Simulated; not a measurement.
# RbSi2: a trial structure relaxed, part 2 of 3

Where does this trial cell of RbSi2 go when cell and atoms are let free?

DFT PBE, scalar-relativistic, plane waves, PAW. Earlier steps stand in the parts before.

### Step 3. A loose first relaxation

The input, input.yaml:

```yaml
crystal:
  lattice:
    - [4.51641434, 0.0, 0.0]
    - [-2.25820717, 3.91132955, 0.0]
    - [0.0, 0.0, 4.5124519]
  atoms:
    - { symbol: Rb, position: [0.0, 0.0, 0.5] }
    - { symbol: Si, position: [0.33333333, 0.66666667, 0.0] }
    - { symbol: Si, position: [0.66666667, 0.33333333, 0.0] }
basis:
  ecutwfc: 420
kpoints:
  mp_grid: { grid: [6, 6, 4] }
hamiltonian:
  xc: pbe
scf:
  occupations: { method: gaussian, width: 0.1 }
  lower_state_search: "off"
output:
  forces: true
  stress: true
  eigenvalues: true
relax:
  adjacent_minimum: "off"
  f_tol: 0.04
  max_steps: 70
  cell: { stress_tol: 0.4 }
```

The run is started by

```
> dft run input.yaml --threads 1 --pin off --max-ram 2560MiB --backend cpu --events-out ev --progress --plain --runs-dir out
```

What it wrote:

```text
Warning: RAYON_NUM_THREADS=1 ignored (pool sized by the plan → 1); use --threads N
Engine: dft, aarch64-unknown-linux-gnu
Pseudopotentials: kind: paw
Pseudopotential: Rb, paw, valence charge 9, recommended cutoff 420 eV (normal), Rb.paw
Pseudopotential: Si, paw, valence charge 4, recommended cutoff 420 eV (normal), Si.paw
Functional definition: PBE
  parameter kappa = 0.804
  parameter beta = 0.06672455060314922
  exchange = pbe_x(kappa = kappa, mu = beta*pi^2/3)
  correlation = pbe_c(beta = beta)
Crystal: 3 atoms, lattice volume = 79.713 Å³
Basis set: ecut = 420 eV, 1533 PW (Γ), exchange–correlation on 64×64×64 points (8 copies of the dense FFT grid, shifted against one another)
Bands: 13, of which v1, the nominal top of the filled ones, is band 9 counted from 1 (8 counted from 0)
Symmetry: 24 space group operations
Space group: P6/mmm (ITA 191), of the structure as read, at distance tolerance 4.3e-5 Å
k-points: 21 of 144
Non-local potential: Rb, projectors of the file, l = 0: 3, l = 1: 2, l = 2: 2
Non-local potential: Si, projectors of the file, l = 0: 2, l = 1: 2, l = 2: 2
PAW form: soft (Blöchl's): semilocal exchange-correlation on the pseudo side does not see the compensation charge
PAW one-centre angular grid: Rb, 110 points (default); XC on 64 Gauss nodes
PAW one-centre angular grid: Si, 110 points (default); XC on 64 Gauss nodes
Initial density: superposition of atomic densities (neutral atoms: chi_scale 0, normalization atom), corrected by the library's trained network
Initial wavefunctions: pseudopotential atomic-orbital guess
Functional: x = pbe(κ = 0.804, μ = 0.2195149727645171), c = pbe(β = 0.06672455060314922)
SCF iter   1: F=—  HF=-4537.650714 eV  |F-HF|=—  |Δ(HF+E_count)|=         —  Δρ=1.62e-3  dr2=2.71e-3  ethr=1.77e-3  ⟨swp⟩=6.4  Hψ=1804  notcnv=0
preconditioner: auto → none  [insulator: Δε(μ)=0.135 eV  Ē_g=9.874 eV  σ=0.100 eV  W_gap=0.63  n_scr=8 (ndim 8)  ℏωp=16.1 eV  f_vac=0.000  D(μ)=1.49/eV (n_scr^D=8)  ε∞_Penn≈3.7]
SCF iter   2: F=—  HF=-4537.650177 eV  |F-HF|=—  |Δ(HF+E_count)|=   5.37e-4  Δρ=6.06e-4  dr2=2.65e-4  ethr=1.59e-5  ⟨swp⟩=2.4  Hψ=622  notcnv=0
SCF iter   3: F=—  HF=-4537.650296 eV  |F-HF|=—  |Δ(HF+E_count)|=   1.19e-4  Δρ=1.78e-4  dr2=2.01e-5  ethr=1.56e-6  ⟨swp⟩=2.6  Hψ=422  notcnv=0
SCF iter   4: F=—  HF=-4537.650324 eV  |F-HF|=—  |Δ(HF+E_count)|=   2.79e-5  Δρ=2.85e-5  dr2=4.80e-7  ethr=1.18e-7  ⟨swp⟩=2.8  Hψ=428  notcnv=0
iter 5 did not close the SCF: its close was put off for the readings that it lacked (scf_convergence_deferred on its scf_iter line)
SCF iter   5: F=-4537.650324 eV  HF=-4537.650324 eV  |F-HF|=2.47e-8  |Δ(HF+E_count)|=   7.99e-7  Δρ=4.93e-6  dr2=1.82e-8  ethr=2.82e-9  ⟨swp⟩=2.1  Hψ=417  notcnv=0
SCF iter   6: F=-4537.650324 eV  HF=-4537.650324 eV  |F-HF|=1.95e-10  |Δ(HF+E_count)|=   2.96e-8  Δρ=5.95e-7  dr2=1.86e-10  ethr=1.07e-10  ⟨swp⟩=3.5  Hψ=1245  notcnv=0
SCF 1 converged in 6 iterations: F = -4537.650324 eV  dr2 = 1.86e-10
relax step   1: F+E_penalty+E_count = -4537.65032442 eV  Δ(F+E_penalty+E_count) = +0.000e0 eV  max|allowed force component| = 3.207e-16 eV/Å  Δτ_max = 0.0000 Å  P = +0.292 GPa  Ω = 79.713 Å³  (6 SCF iters, dr2 threshold 1.00e-7 eV, accepted)
Crystal: 3 atoms, lattice volume = 80.501 Å³
Basis set: ecut = 420 eV, 1545 PW (Γ), exchange–correlation on 64×64×64 points (8 copies of the dense FFT grid, shifted against one another)
Initial density: handed on by an earlier stage of this run
Initial wavefunctions: those handed on with the density
iter 1 solved again at ethr=8.35e-6 eV; its pass at ethr=3.10e-3 eV (dr2=1.42e-3 eV) is discarded
SCF iter   1: F=—  HF=-4537.919451 eV  |F-HF|=—  |Δ(HF+E_count)|=         —  Δρ=1.37e-3  dr2=1.51e-3  ethr=8.35e-6  ⟨swp⟩=2.6  Hψ=2290  notcnv=0
preconditioner: auto → none  [metal: Δε(μ)=0.037 eV  Ē_g=9.939 eV  σ=0.100 eV  W_gap=0.21  n_scr=8 (ndim 8)  ℏωp=16.0 eV  f_vac=0.000  D(μ)=3.43/eV (n_scr^D=22)]
SCF iter   2: F=—  HF=-4537.919544 eV  |F-HF|=—  |Δ(HF+E_count)|=   9.37e-5  Δρ=6.29e-4  dr2=2.77e-4  ethr=8.35e-6  ⟨swp⟩=1.9  Hψ=342  notcnv=0
SCF iter   3: F=—  HF=-4537.919709 eV  |F-HF|=—  |Δ(HF+E_count)|=   1.64e-4  Δρ=9.23e-5  dr2=5.41e-6  ethr=1.63e-6  ⟨swp⟩=2.6  Hψ=413  notcnv=0
iter 4 did not close the SCF: its close was put off for the readings that it lacked (scf_convergence_deferred on its scf_iter line)
SCF iter   4: F=-4537.919715 eV  HF=-4537.919715 eV  |F-HF|=2.58e-8  |Δ(HF+E_count)|=   6.73e-6  Δρ=1.21e-5  dr2=1.76e-7  ethr=3.18e-8  ⟨swp⟩=2.2  Hψ=438  notcnv=0
iter 5 did not close the SCF: its close was put off for the readings that it lacked (scf_convergence_deferred on its scf_iter line)
SCF iter   5: F=-4537.919715 eV  HF=-4537.919715 eV  |F-HF|=9.27e-10  |Δ(HF+E_count)|=   6.57e-8  Δρ=1.88e-6  dr2=3.11e-9  ethr=1.04e-9  ⟨swp⟩=2.1  Hψ=457  notcnv=0
SCF iter   6: F=-4537.919715 eV  HF=-4537.919715 eV  |F-HF|=2.09e-11  |Δ(HF+E_count)|=   1.46e-9  Δρ=4.46e-7  dr2=2.82e-10  ethr=1.83e-11  ⟨swp⟩=2.3  Hψ=1002  notcnv=0
SCF 2 converged in 6 iterations: F = -4537.919715 eV  dr2 = 2.82e-10
relax step   2: F+E_penalty+E_count = -4537.91971532 eV  Δ(F+E_penalty+E_count) = -2.694e-1 eV  max|allowed force component| = 4.318e-16 eV/Å  Δτ_max = 0.0000 Å  P = -0.171 GPa  Ω = 80.501 Å³  energy of the carried Pulay correction = -7.375e-5 eV  (6 SCF iters, dr2 threshold 3.00e-7 eV, accepted)
Crystal: 3 atoms, lattice volume = 79.224 Å³
Basis set: ecut = 420 eV, 1511 PW (Γ), exchange–correlation on 64×64×64 points (8 copies of the dense FFT grid, shifted against one another)
iter 1 solved again at ethr=5.20e-5 eV; its pass at ethr=3.10e-3 eV (dr2=8.85e-3 eV) is discarded
SCF iter   1: F=—  HF=-4538.226536 eV  |F-HF|=—  |Δ(HF+E_count)|=         —  Δρ=2.85e-3  dr2=9.05e-3  ethr=5.20e-5  ⟨swp⟩=1.7  Hψ=2245  notcnv=0
preconditioner: auto → none  [insulator: Δε(μ)=0.140 eV  Ē_g=10.112 eV  σ=0.100 eV  W_gap=0.57  n_scr=8 (ndim 8)  ℏωp=16.2 eV  f_vac=0.000  D(μ)=2.94/eV (n_scr^D=22)  ε∞_Penn≈3.6]
SCF iter   2: F=—  HF=-4538.224511 eV  |F-HF|=—  |Δ(HF+E_count)|=   2.03e-3  Δρ=1.10e-3  dr2=7.85e-4  ethr=5.20e-5  ⟨swp⟩=2.5  Hψ=380  notcnv=0
SCF iter   3: F=—  HF=-4538.224510 eV  |F-HF|=—  |Δ(HF+E_count)|=   7.93e-7  Δρ=4.13e-4  dr2=1.02e-4  ethr=4.62e-6  ⟨swp⟩=2.2  Hψ=384  notcnv=0
SCF iter   4: F=—  HF=-4538.224573 eV  |F-HF|=—  |Δ(HF+E_count)|=   6.28e-5  Δρ=6.02e-5  dr2=3.00e-6  ethr=6.02e-7  ⟨swp⟩=2.4  Hψ=399  notcnv=0
SCF iter   5: F=-4538.224575 eV  HF=-4538.224575 eV  |F-HF|=1.21e-7  |Δ(HF+E_count)|=   1.96e-6  Δρ=1.31e-5  dr2=1.33e-7  ethr=1.76e-9  ⟨swp⟩=7.4  Hψ=1630  notcnv=0
SCF 3 converged in 5 iterations: F = -4538.224575 eV  dr2 = 1.33e-7
relax step   3: F+E_penalty+E_count = -4538.22457521 eV  Δ(F+E_penalty+E_count) = -3.049e-1 eV  max|allowed force component| = 1.850e-17 eV/Å  Δτ_max = 0.0000 Å  P = -0.708 GPa  Ω = 79.224 Å³  energy of the carried Pulay correction = -1.370e-5 eV  (5 SCF iters, dr2 threshold 3.00e-7 eV, accepted)
Crystal: 3 atoms, lattice volume = 75.766 Å³
Basis set: ecut = 420 eV, 1457 PW (Γ), exchange–correlation on 64×64×64 points (8 copies of the dense FFT grid, shifted against one another)
iter 1 solved again at ethr=1.48e-4 eV; its pass at ethr=3.10e-3 eV (dr2=2.51e-2 eV) is discarded
SCF iter   1: F=—  HF=-4538.498311 eV  |F-HF|=—  |Δ(HF+E_count)|=         —  Δρ=4.70e-3  dr2=2.56e-2  ethr=1.48e-4  ⟨swp⟩=1.3  Hψ=2244  notcnv=0
preconditioner: auto → none  [insulator: Δε(μ)=0.108 eV  Ē_g=10.398 eV  σ=0.100 eV  W_gap=0.54  n_scr=8 (ndim 8)  ℏωp=16.5 eV  f_vac=0.000  D(μ)=1.99/eV (n_scr^D=20)  ε∞_Penn≈3.5]
SCF iter   2: F=—  HF=-4538.490525 eV  |F-HF|=—  |Δ(HF+E_count)|=   7.79e-3  Δρ=1.77e-3  dr2=2.43e-3  ethr=1.48e-4  ⟨swp⟩=2.0  Hψ=352  notcnv=0
SCF iter   3: F=—  HF=-4538.490097 eV  |F-HF|=—  |Δ(HF+E_count)|=   4.29e-4  Δρ=5.08e-4  dr2=1.98e-4  ethr=1.43e-5  ⟨swp⟩=2.1  Hψ=418  notcnv=0
SCF iter   4: F=—  HF=-4538.490149 eV  |F-HF|=—  |Δ(HF+E_count)|=   5.29e-5  Δρ=9.64e-5  dr2=5.68e-6  ethr=1.17e-6  ⟨swp⟩=2.1  Hψ=367  notcnv=0
SCF iter   5: F=-4538.490154 eV  HF=-4538.490154 eV  |F-HF|=1.06e-7  |Δ(HF+E_count)|=   4.90e-6  Δρ=1.18e-5  dr2=1.04e-7  ethr=1.76e-9  ⟨swp⟩=5.7  Hψ=1738  notcnv=0
SCF 4 converged in 5 iterations: F = -4538.490154 eV  dr2 = 1.04e-7
relax step   4: F+E_penalty+E_count = -4538.49015448 eV  Δ(F+E_penalty+E_count) = -2.656e-1 eV  max|allowed force component| = 1.820e-16 eV/Å  Δτ_max = 0.0000 Å  P = +2.023 GPa  Ω = 75.766 Å³  energy of the carried Pulay correction = +1.952e-4 eV  (5 SCF iters, dr2 threshold 3.00e-7 eV, accepted)
Crystal: 3 atoms, lattice volume = 78.097 Å³
Basis set: ecut = 420 eV, 1555 PW (Γ), exchange–correlation on 64×64×64 points (8 copies of the dense FFT grid, shifted against one another)
iter 1 solved again at ethr=1.20e-5 eV; its pass at ethr=3.10e-3 eV (dr2=2.04e-3 eV) is discarded
SCF iter   1: F=—  HF=-4538.600751 eV  |F-HF|=—  |Δ(HF+E_count)|=         —  Δρ=1.10e-3  dr2=1.96e-3  ethr=1.20e-5  ⟨swp⟩=2.8  Hψ=2332  notcnv=0
preconditioner: auto → none  [insulator: Δε(μ)=0.170 eV  Ē_g=10.431 eV  σ=0.100 eV  W_gap=0.76  n_scr=8 (ndim 8)  ℏωp=16.3 eV  f_vac=0.000  D(μ)=1.53/eV (n_scr^D=8)  ε∞_Penn≈3.4]
SCF iter   2: F=—  HF=-4538.600298 eV  |F-HF|=—  |Δ(HF+E_count)|=   4.52e-4  Δρ=4.17e-4  dr2=8.46e-5  ethr=1.16e-5  ⟨swp⟩=2.1  Hψ=370  notcnv=0
SCF iter   3: F=—  HF=-4538.600373 eV  |F-HF|=—  |Δ(HF+E_count)|=   7.44e-5  Δρ=2.05e-4  dr2=1.75e-5  ethr=4.98e-7  ⟨swp⟩=2.3  Hψ=428  notcnv=0
SCF iter   4: F=—  HF=-4538.600395 eV  |F-HF|=—  |Δ(HF+E_count)|=   2.27e-5  Δρ=2.64e-5  dr2=3.54e-7  ethr=1.03e-7  ⟨swp⟩=2.4  Hψ=439  notcnv=0
SCF iter   5: F=-4538.600396 eV  HF=-4538.600396 eV  |F-HF|=1.08e-9  |Δ(HF+E_count)|=   5.38e-7  Δρ=3.72e-6  dr2=1.10e-8  ethr=1.76e-9  ⟨swp⟩=6.6  Hψ=1436  notcnv=0
SCF 5 converged in 5 iterations: F = -4538.600396 eV  dr2 = 1.10e-8
relax step   5: F+E_penalty+E_count = -4538.60039601 eV  Δ(F+E_penalty+E_count) = -1.102e-1 eV  max|allowed force component| = 4.626e-17 eV/Å  Δτ_max = 0.0000 Å  P = +1.229 GPa  Ω = 78.097 Å³  energy of the carried Pulay correction = +1.374e-5 eV  (5 SCF iters, dr2 threshold 3.00e-7 eV, accepted)
Crystal: 3 atoms, lattice volume = 80.491 Å³
Basis set: ecut = 420 eV, 1579 PW (Γ), exchange–correlation on 64×64×64 points (8 copies of the dense FFT grid, shifted against one another)
iter 1 solved again at ethr=1.10e-5 eV; its pass at ethr=3.10e-3 eV (dr2=1.88e-3 eV) is discarded
SCF iter   1: F=—  HF=-4538.653518 eV  |F-HF|=—  |Δ(HF+E_count)|=         —  Δρ=1.00e-3  dr2=1.83e-3  ethr=1.10e-5  ⟨swp⟩=2.3  Hψ=2293  notcnv=0
preconditioner: auto → Resta (q_TF=auto, 2.105 Å⁻¹)  ε∞=3.4  [insulator: Δε(μ)=0.123 eV  Ē_g=10.444 eV  σ=0.100 eV  W_gap=0.61  n_scr=20 (ndim 8)  ℏωp=16.0 eV  f_vac=0.000  D(μ)=1.60/eV (n_scr^D=8)  ε∞_Penn≈3.4]
SCF iter   2: F=—  HF=-4538.653192 eV  |F-HF|=—  |Δ(HF+E_count)|=   3.25e-4  Δρ=5.13e-4  dr2=4.31e-4  ethr=1.08e-5  ⟨swp⟩=2.0  Hψ=340  notcnv=0
SCF iter   3: F=—  HF=-4538.653140 eV  |F-HF|=—  |Δ(HF+E_count)|=   5.25e-5  Δρ=7.62e-5  dr2=5.79e-6  ethr=2.53e-6  ⟨swp⟩=2.0  Hψ=350  notcnv=0
SCF iter   4: F=—  HF=-4538.653032 eV  |F-HF|=—  |Δ(HF+E_count)|=   1.08e-4  Δρ=1.60e-5  dr2=3.16e-7  ethr=3.40e-8  ⟨swp⟩=2.1  Hψ=395  notcnv=0
SCF iter   5: F=-4538.653032 eV  HF=-4538.653032 eV  |F-HF|=1.07e-8  |Δ(HF+E_count)|=   2.08e-7  Δρ=3.41e-6  dr2=1.43e-8  ethr=1.76e-9  ⟨swp⟩=6.7  Hψ=1432  notcnv=0
SCF 6 converged in 5 iterations: F = -4538.653032 eV  dr2 = 1.43e-8
relax step   6: F+E_penalty+E_count = -4538.65303249 eV  Δ(F+E_penalty+E_count) = -5.264e-2 eV  max|allowed force component| = 3.701e-17 eV/Å  Δτ_max = 0.0000 Å  P = +0.525 GPa  Ω = 80.491 Å³  energy of the carried Pulay correction = -1.672e-4 eV  (5 SCF iters, dr2 threshold 3.00e-7 eV, accepted)
Crystal: 3 atoms, lattice volume = 82.868 Å³
Basis set: ecut = 420 eV, 1651 PW (Γ), exchange–correlation on 64×64×64 points (8 copies of the dense FFT grid, shifted against one another)
iter 1 solved again at ethr=3.51e-6 eV; its pass at ethr=3.10e-3 eV (dr2=5.97e-4 eV) is discarded
SCF iter   1: F=—  HF=-4538.660710 eV  |F-HF|=—  |Δ(HF+E_count)|=         —  Δρ=6.21e-4  dr2=6.37e-4  ethr=3.51e-6  ⟨swp⟩=3.0  Hψ=2308  notcnv=0
preconditioner: auto → Kerker (q_TF=auto, 2.095 Å⁻¹)  [metal: Δε(μ)=0.060 eV  Ē_g=10.434 eV  σ=0.100 eV  W_gap=0.32  n_scr=20 (ndim 8)  ℏωp=15.8 eV  f_vac=0.000  D(μ)=1.87/eV (n_scr^D=8)]
SCF iter   2: F=—  HF=-4538.660702 eV  |F-HF|=—  |Δ(HF+E_count)|=   8.38e-6  Δρ=3.90e-4  dr2=3.15e-4  ethr=3.51e-6  ⟨swp⟩=1.0  Hψ=273  notcnv=0
SCF iter   3: F=—  HF=-4538.660661 eV  |F-HF|=—  |Δ(HF+E_count)|=   4.06e-5  Δρ=8.40e-5  dr2=2.45e-5  ethr=1.85e-6  ⟨swp⟩=2.3  Hψ=359  notcnv=0
SCF iter   4: F=—  HF=-4538.660394 eV  |F-HF|=—  |Δ(HF+E_count)|=   2.67e-4  Δρ=3.57e-5  dr2=1.26e-6  ethr=1.44e-7  ⟨swp⟩=2.4  Hψ=367  notcnv=0
SCF iter   5: F=-4538.660395 eV  HF=-4538.660395 eV  |F-HF|=7.08e-8  |Δ(HF+E_count)|=   3.79e-7  Δρ=8.36e-6  dr2=7.00e-8  ethr=1.76e-9  ⟨swp⟩=7.0  Hψ=1409  notcnv=0
SCF 7 converged in 5 iterations: F = -4538.660395 eV  dr2 = 7.00e-8
relax step   7: F+E_penalty+E_count = -4538.66039487 eV  Δ(F+E_penalty+E_count) = -7.362e-3 eV  max|allowed force component| = 8.018e-17 eV/Å  Δτ_max = 0.0000 Å  P = -0.216 GPa  Ω = 82.868 Å³  energy of the carried Pulay correction = -3.381e-4 eV  (5 SCF iters, dr2 threshold 3.00e-7 eV, accepted)
Crystal: 3 atoms, lattice volume = 82.247 Å³
iter 1 solved again at ethr=7.42e-7 eV; its pass at ethr=3.10e-3 eV (dr2=1.26e-4 eV) is discarded
SCF iter   1: F=—  HF=-4538.661513 eV  |F-HF|=—  |Δ(HF+E_count)|=         —  Δρ=1.35e-4  dr2=1.97e-5  ethr=7.42e-7  ⟨swp⟩=3.0  Hψ=2083  notcnv=0
preconditioner: auto → Kerker (q_TF=auto, 2.098 Å⁻¹)  [metal: Δε(μ)=0.076 eV  Ē_g=10.447 eV  σ=0.100 eV  W_gap=0.39  n_scr=20 (ndim 8)  ℏωp=15.9 eV  f_vac=0.000  D(μ)=1.82/eV (n_scr^D=8)]
SCF iter   2: F=—  HF=-4538.661291 eV  |F-HF|=—  |Δ(HF+E_count)|=   2.22e-4  Δρ=8.64e-5  dr2=9.57e-6  ethr=1.16e-7  ⟨swp⟩=1.1  Hψ=282  notcnv=0
SCF iter   3: F=—  HF=-4538.661291 eV  |F-HF|=—  |Δ(HF+E_count)|=   3.54e-9  Δρ=1.47e-5  dr2=5.89e-7  ethr=5.63e-8  ⟨swp⟩=2.4  Hψ=375  notcnv=0
SCF iter   4: F=-4538.661291 eV  HF=-4538.661291 eV  |F-HF|=5.27e-9  |Δ(HF+E_count)|=   1.26e-7  Δρ=5.18e-6  dr2=4.43e-8  ethr=1.76e-9  ⟨swp⟩=6.3  Hψ=1373  notcnv=0
SCF 8 converged in 4 iterations: F = -4538.661291 eV  dr2 = 4.43e-8
relax step   8: F+E_penalty+E_count = -4538.66129117 eV  Δ(F+E_penalty+E_count) = -8.963e-4 eV  max|allowed force component| = 2.467e-16 eV/Å  Δτ_max = 0.0000 Å  P = -0.023 GPa  Ω = 82.247 Å³  energy of the carried Pulay correction = -2.945e-4 eV  (4 SCF iters, dr2 threshold 3.00e-7 eV, accepted)
Basis set: ecut = 420 eV, 1651 PW (Γ), exchange–correlation on 60×60×80 points (8 copies of the dense FFT grid, shifted against one another)
Initial wavefunctions: pseudopotential atomic-orbital guess (no wavefunctions were taken with the density)
iter 1 solved again at ethr=1.81e-7 eV; its pass at ethr=3.10e-3 eV (dr2=3.08e-5 eV) is discarded
SCF iter   1: F=—  HF=-4538.673320 eV  |F-HF|=—  |Δ(HF+E_count)|=         —  Δρ=3.44e-4  dr2=1.35e-5  ethr=1.81e-7  ⟨swp⟩=3.2  Hψ=2692  notcnv=0
preconditioner: auto → Kerker (q_TF=auto, 2.098 Å⁻¹)  [metal: Δε(μ)=0.076 eV  Ē_g=10.445 eV  σ=0.100 eV  W_gap=0.39  n_scr=20 (ndim 8)  ℏωp=15.9 eV  f_vac=0.000  D(μ)=1.82/eV (n_scr^D=8)]
SCF iter   2: F=—  HF=-4538.673470 eV  |F-HF|=—  |Δ(HF+E_count)|=   1.50e-4  Δρ=1.88e-4  dr2=4.57e-6  ethr=7.92e-8  ⟨swp⟩=2.0  Hψ=379  notcnv=0
SCF iter   3: F=—  HF=-4538.673533 eV  |F-HF|=—  |Δ(HF+E_count)|=   6.26e-5  Δρ=7.75e-6  dr2=1.20e-7  ethr=2.69e-8  ⟨swp⟩=2.0  Hψ=438  notcnv=0
SCF iter   4: F=—  HF=-4538.673539 eV  |F-HF|=—  |Δ(HF+E_count)|=   5.63e-6  Δρ=1.88e-6  dr2=9.19e-9  ethr=7.07e-10  ⟨swp⟩=2.1  Hψ=352  notcnv=0
SCF iter   5: F=-4538.673539 eV  HF=-4538.673539 eV  |F-HF|=1.14e-10  |Δ(HF+E_count)|=  1.66e-10  Δρ=6.64e-7  dr2=8.83e-10  ethr=1.13e-11  ⟨swp⟩=5.9  Hψ=1240  notcnv=0
SCF 9 converged in 5 iterations: F = -4538.673539 eV  dr2 = 8.83e-10
relax step   9: F+E_penalty+E_count = -4538.67353860 eV  Δ(F+E_penalty+E_count) = -1.225e-2 eV  max|allowed force component| = 2.560e-16 eV/Å  Δτ_max = 0.0000 Å  P = +0.078 GPa  Ω = 82.247 Å³  stress off target by 2.80e-1 GPa  SCF on the basis re-selected at this cell (its energy is not comparable with the rows above)  (5 SCF iters)
basis re-selected at this cell: Δ(F+E_penalty+E_count) = -1.225e-2 eV, ΔP = +0.100 GPa vs the last step (what re-selecting the basis moved, of the pressure what is left beyond the Pulay correction that the steps carried, after the strain that the cell walked since its last selection, with what the two solves' SCF thresholds leave and, on support functions, any second-order correction that the steps lacked; it is no measure of the basis error at this ecutwfc). The dense FFT grid was sized anew with the basis: this SCF ran on 30×30×40 points, the steps before it on 32×32×32, so part of this shift can come from that change (see relax.cell in the input reference). This SCF's stress stands 2.80e-1 GPa from its target on what of the cell is left free (relax.cell.stress_tol is 4.00e-1 GPa) and its largest allowed force component is 2.56e-16 eV/Å (relax.f_tol is 4.00e-2 eV/Å): within both
SCF converged after 5 iterations
Free energy (F): -4538.673539 eV
Harris-Foulkes:  -4538.673539 eV  (|F-HF|=1.14e-10)
Internal energy: -4538.664419 eV  (E = F + TS)
E sigma→0 (E₀):  -4538.668979 eV
Entropy (-TS):   -0.009119 eV (-3.040 meV/atom)
Fermi energy:    6.243692 eV
--- Per-component energies (eV) ---
  E_band       = -65.240362
  E_kinetic    = 272.495302
  E_local      = -576.175750  (includes V_loc(G=0)·N_el)
  E_nonlocal   = 224.465151
  E_hartree    = 142.745639
  E_xc         = -240.575966
  E_vxc        = -229.929910  (∫ρ·V_xc dr)
  E_paw        = -3643.225113  (= ΣΔE_a)
  E_vpaw       = -41.586556  (= ΣTr[D̂ρ^β])
  E_aug_tail   = 0.000011  (compensation charges beyond the density's cutoff)
  E_ewald      = -718.393693
  E_smearing   = -0.009119  (= −TS)
  E_closure    = -0.000000  (closes the sum)
  Σ components = -4538.673539   (vs F -4538.673539, Δ=0.00e0)
--- Forces (eV/Å), atoms counted from 1 ---
  atom   1  Rb     0.00000000     0.00000000     0.00000000
  atom   2  Si    -0.00000000    -0.00000000    -0.00000000
  atom   3  Si    -0.00000000     0.00000000     0.00000000
  max |Σ_I F_I| component: 1.85e-17 eV/Å
--- Stress (GPa, compression-positive) ---
       -0.023818      -0.000000      -0.000000
       -0.000000      -0.023818       0.000000
       -0.000000       0.000000       0.280393
  P = ⅓ Tr σ = 0.0776 GPa (0.776 kbar)
--- Band table (eV; the first three rows and the last of 21) ---
  k-point 0: bands = ["-21.5816", "-5.7641", "-5.4943", "-5.4943", "-4.9560", "3.2716", "4.1470", "4.1470", "6.1114", "6.3966", "8.2533", "8.2533", "11.0414"]
  k-point 1: bands = ["-21.5813", "-6.0290", "-5.4933", "-5.4933", "-4.5758", "2.6619", "4.1645", "4.1645", "6.1435", "7.3916", "8.1068", "8.1068", "10.8142"]
  k-point 2: bands = ["-21.5810", "-6.1992", "-5.4924", "-5.4924", "-4.2807", "2.1843", "4.1822", "4.1822", "6.1768", "7.9774", "7.9774", "8.6296", "10.6108"]
  k-point 20: bands = ["-21.5284", "-5.8886", "-5.8886", "-5.6423", "-2.0552", "-2.0552", "1.5877", "5.3041", "5.3041", "8.8514", "10.6214", "10.6214", "10.9606"]
--- Relaxed structure (8 steps of the walk, 8 accepted, 1 SCFs on fresh bases) ---
  F+E_penalty+E_count = -4538.67353860 eV   max|allowed force component| = 2.560e-16 eV/Å   (the final SCF, on the basis selected at the relaxed cell)
  cell:  # Å, volume = 82.2467 Å³
    - [4.063547876842567, -6.669674080390967e-33, -5.052783394235581e-34]
    - [-2.0317739384212836, 3.5191356908399833, 1.2614890667337002e-17]
    - [-7.740803910971877e-34, 1.4553641316734065e-17, 5.751446326444185]
  atoms:
    - { symbol: Rb, position: [-1.925929944387236e-34, 0.0, 0.5] }
    - { symbol: Si, position: [0.33333333333333337, 0.6666666666666667, 1.925929944387236e-34] }
    - { symbol: Si, position: [0.6666666666666667, 0.33333333333333337, -4.81482486096809e-34] }
```

Run time: 15 s. Hardware: 1 thread of Arm Neoverse V1, shared host; peak memory 0.33 GiB.

The steps of the relaxation:

```
step  energy from step 1 (eV/cell)  largest force component (eV/Å)  pressure (GPa)  volume (Å³)
   1                        0.0000                          0.0000            0.29        79.71
   2                       -0.2694                          0.0000           -0.17        80.50
   3                       -0.5743                          0.0000           -0.71        79.22
   4                       -0.8398                          0.0000            2.02        75.77
   5                       -0.9501                          0.0000            1.23        78.10
   6                       -1.0027                          0.0000            0.52        80.49
   7                       -1.0101                          0.0000           -0.22        82.87
   8                       -1.0110                          0.0000           -0.02        82.25
   9                       -1.0232                          0.0000            0.08        82.25
```

Step 1 is the start. Step 9 repeats the geometry before it on a plane-wave basis chosen anew for that cell, so its energy need not be comparable with the rows above.

|  | before | after | change |
| --- | --- | --- | --- |
| a (Å) | 4.516 | 4.064 | -10.0 % |
| b (Å) | 4.516 | 4.064 | -10.0 % |
| c (Å) | 4.512 | 5.751 | +27.5 % |
| volume (Å³/atom) | 26.57 | 27.42 | +3.2 % |
| shortest distance (Å) | 2.608 | 2.346 | -10.0 % |
| space group (0.01 Å) | P6/mmm | P6/mmm | same |

Forces and stress were held to the start's 24 operations: a distortion of lower symmetry was not tested.

(Part 2 of 3 ends here.)
